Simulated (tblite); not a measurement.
**GFN2-xTB run of C2H3BClN (SMILES CB(Cl)C#N)**

What is the energy change on altering one bond length of C2H3BClN at GFN2-xTB? Input form: an ASE script.

The results are computed with tblite 0.8.0.

35 further runs of the same task are left out: 35 set aside as unsound or not needed.

## (1) The system as given

C2H3BClN: 8 atoms, total charge 0, spin state singlet. As SMILES, `CB(Cl)C#N`. Geometry: relaxed at GFN2-xTB.

Bond lengths: C1–B2 1.576 Å, B2–Cl3 1.701 Å, B2–C4 1.529 Å, C4–N5 1.148 Å, C1–H6 1.086 Å, C1–H7 1.090 Å, C1–H8 1.090 Å. Angles: C1–B2–Cl3 122.7°, C1–B2–C4 119.5°, Cl3–B2–C4 117.8°, B2–C4–N5 179.4°, B2–C1–H6 113.6°, B2–C1–H7 110.6°, B2–C1–H8 110.7°, H6–C1–H7 108.1°, H6–C1–H8 108.1°, H7–C1–H8 105.5°.

## (2) Energy and forces at GFN2-xTB

Input file xtb_job.py:

```python
import json
import numpy as np
from ase import Atoms
from ase.units import Bohr
from tblite.ase import TBLite
from ase.units import kcal, mol as mol_
from ase.units import Debye

molecule = Atoms(["C", "B", "Cl", "C", "N", "H", "H", "H"], positions=Bohr * np.array([
    [-0.960793, -1.194156, 1.263169],
    [1.133703, 0.169546, -0.357536],
    [4.244967, -0.623515, -0.194528],
    [0.377227, 2.295696, -2.163207],
    [-0.211309, 3.887545, -3.514324],
    [-0.223668, -2.672375, 2.480341],
    [-1.963690, 0.163839, 2.443302],
    [-2.396437, -2.026580, 0.042783],
]))
start = molecule.get_positions()

molecule.calc = TBLite(
    method="GFN2-xTB",
    multiplicity=1,
    accuracy=0.1,
    spin_polarization=1.0,
)
print(f"Potential energy: {molecule.get_potential_energy() / (kcal / mol_):.6f} kcal/mol")
print(f"Dipole: {np.linalg.norm(molecule.get_dipole_moment()) / Debye:.4f} D")
print("Charges:", np.round(molecule.get_charges(), 4))
print("Forces (eV/angstrom):")
for a, F in zip(molecule, molecule.get_forces()):
    print(f"{a.symbol:<2} {F[0]:11.6f} {F[1]:11.6f} {F[2]:11.6f}")
json.dump(dict(energy=molecule.get_potential_energy(), forces=molecule.get_forces().tolist(), dipole=molecule.get_dipole_moment().tolist(), charges=molecule.get_charges().tolist(),
               symbols=molecule.get_chemical_symbols(), start=start.tolist(), final=molecule.positions.tolist()), open("results.json", "w"))
```

Started as:

```
$ python xtb_job.py
```

The log of the run:

```text
------------------------------------------------------------
  cycle        total energy    energy error   density error
------------------------------------------------------------
      1     -14.26584004333  -1.4454125E+01   2.1660293E-01
      2     -14.32887541760  -6.3035374E-02   1.5381810E-01
      3     -14.42045958721  -9.1584170E-02   1.0067413E-01
      4     -14.49207490783  -7.1615321E-02   1.8665569E-02
      5     -14.49448728252  -2.4123747E-03   9.2744832E-03
      6     -14.49451422363  -2.6941105E-05   2.4610322E-03
      7     -14.49461237820  -9.8154570E-05   1.2102805E-03
      8     -14.49462426114  -1.1882939E-05   7.2933282E-04
      9     -14.49462413237   1.2876474E-07   5.4743617E-04
     10     -14.49462487643  -7.4405304E-07   4.1349667E-04
     11     -14.49462825442  -3.3779906E-06   9.8376406E-05
     12     -14.49462832184  -6.7419089E-08   3.6772818E-05
     13     -14.49462832955  -7.7146680E-09   1.6887049E-05
     14     -14.49462833359  -4.0420804E-09   3.8252173E-06
     15     -14.49462833348   1.1261037E-10   3.1258368E-06
     16     -14.49462833368  -1.9840840E-10   3.5255135E-07
------------------------------------------------------------

 total:                                   0.017 sec
Potential energy: -9095.516600 kcal/mol
Dipole: 3.1008 D
Charges: [-0.1945  0.3305 -0.1806  0.0355 -0.1856  0.0578  0.0684  0.0684]
Forces (eV/angstrom):
C    -0.007612    0.019342   -0.014704
B    -0.007430   -0.002022    0.000963
Cl    0.002956   -0.000327    0.000543
C    -0.004669    0.003610   -0.004477
N     0.006482   -0.003196    0.003286
H     0.009286   -0.013973    0.008178
H    -0.001244   -0.000457    0.003333
H     0.002230   -0.002977    0.002878
```

It took 0.51 s on 1 thread of Intel Xeon at 2.50GHz (Skylake/Cascade Lake), shared host.

## (3) The distorted shape at the same level

Input file xtb_job.py:

```python
# GFN2-xTB energy and gradient with ASE
import json
import numpy as np
from ase import Atom, Atoms
from tblite.ase import TBLite
from ase.units import kJ, mol as mol_
from ase.units import Debye

mol = Atoms([
    Atom("C", (-0.820484, -0.006131, 0.153163)),
    Atom("B", (0.287876, 0.715509, -0.704477)),
    Atom("Cl", (1.934286, 0.295839, -0.618217)),
    Atom("C", (-0.112434, 1.840619, -1.659997)),
    Atom("N", (-0.423874, 2.682989, -2.374977)),
    Atom("H", (-0.118360, -1.414160, 1.312540)),
    Atom("H", (-1.351194, 0.712489, 0.777663)),
    Atom("H", (-1.580194, -0.446631, -0.492637)),
])
start = mol.get_positions()

mol.calc = TBLite(
    method="GFN2-xTB",
    charge=0,
    multiplicity=1,
    accuracy=0.1,
    spin_polarization=1.0,
)
print(f"Potential energy: {mol.get_potential_energy() / (kJ / mol_):.6f} kJ/mol")
print(f"Dipole: {np.linalg.norm(mol.get_dipole_moment()) / Debye:.4f} D")
print("Charges:", np.round(mol.get_charges(), 4))
print("Forces (eV/angstrom):")
for a, F in zip(mol, mol.get_forces()):
    print(f"{a.symbol:<2} {F[0]:11.6f} {F[1]:11.6f} {F[2]:11.6f}")
json.dump(dict(energy=mol.get_potential_energy(), forces=mol.get_forces().tolist(), dipole=mol.get_dipole_moment().tolist(), charges=mol.get_charges().tolist(),
               symbols=mol.get_chemical_symbols(), start=start.tolist(), final=mol.positions.tolist()), open("results.json", "w"))
```

Started as:

```
$ python xtb_job.py
```

The log of the run:

```text
------------------------------------------------------------
  cycle        total energy    energy error   density error
------------------------------------------------------------
      1     -14.14261435234  -1.4313219E+01   2.2260933E-01
      2     -14.20114799395  -5.8533642E-02   1.5897140E-01
      3     -14.29408723977  -9.2939246E-02   1.0498657E-01
      4     -14.37015735626  -7.6070116E-02   2.5211765E-02
      5     -14.37587634809  -5.7189918E-03   1.2725150E-02
      6     -14.37609945021  -2.2310212E-04   7.9321897E-03
      7     -14.37654479841  -4.4534820E-04   1.1481994E-03
      8     -14.37654352018   1.2782265E-06   8.0162097E-04
      9     -14.37654805931  -4.5391217E-06   4.0467899E-04
     10     -14.37654833226  -2.7295851E-07   2.8602258E-04
     11     -14.37654788854   4.4372194E-07   2.6071041E-04
     12     -14.37654940007  -1.5115309E-06   7.2044134E-05
     13     -14.37654944222  -4.2146205E-08   3.0721437E-05
     14     -14.37654944264  -4.1917225E-10   2.3726765E-05
     15     -14.37654945106  -8.4174854E-09   6.6235850E-06
     16     -14.37654945130  -2.4208724E-10   2.7899068E-06
     17     -14.37654945145  -1.5415580E-10   4.5050154E-07
------------------------------------------------------------

 total:                                   0.019 sec
Potential energy: -37745.625391 kJ/mol
Dipole: 2.2399 D
Charges: [-0.1327  0.3276 -0.1588  0.0407 -0.1748 -0.0498  0.0739  0.0739]
Forces (eV/angstrom):
C     0.845268   -1.076838    0.832004
B     0.206284   -0.626792    0.532638
Cl   -0.044708    0.071322   -0.056236
C    -0.129716    0.029515   -0.005846
N     0.036056   -0.063368    0.053061
H    -1.339506    2.607977   -2.141125
H     0.218937   -0.433847    0.433030
H     0.207385   -0.507969    0.352474
```

Run time: 0.41 s. Hardware: 1 thread of Intel Xeon at 2.50GHz (Skylake/Cascade Lake), shared host.

## (4) Outcome

At GFN2-xTB:

| quantity | value |
| --- | --- |
| first shape: total energy | -14.49463 Eh |
| first shape: dipole moment | 3.10 D |
| first shape: largest force on an atom | 0.025 eV/Å |
| distorted shape: total energy | -14.37655 Eh |
| distorted shape: dipole moment | 2.24 D |
| distorted shape: largest force on an atom | 3.630 eV/Å |
| energy change with the C1–H6 bond stretched from 1.086 to 1.954 Å | 3.213 eV |

In words: With the C1–H6 bond stretched from 1.086 to 1.954 Å the energy rises by 3.21 eV (74 kcal/mol). Mulliken charges (first shape) run from -0.19 on C1 to +0.33 on B2. Mulliken charges (distorted shape) run from -0.17 on N5 to +0.33 on B2.
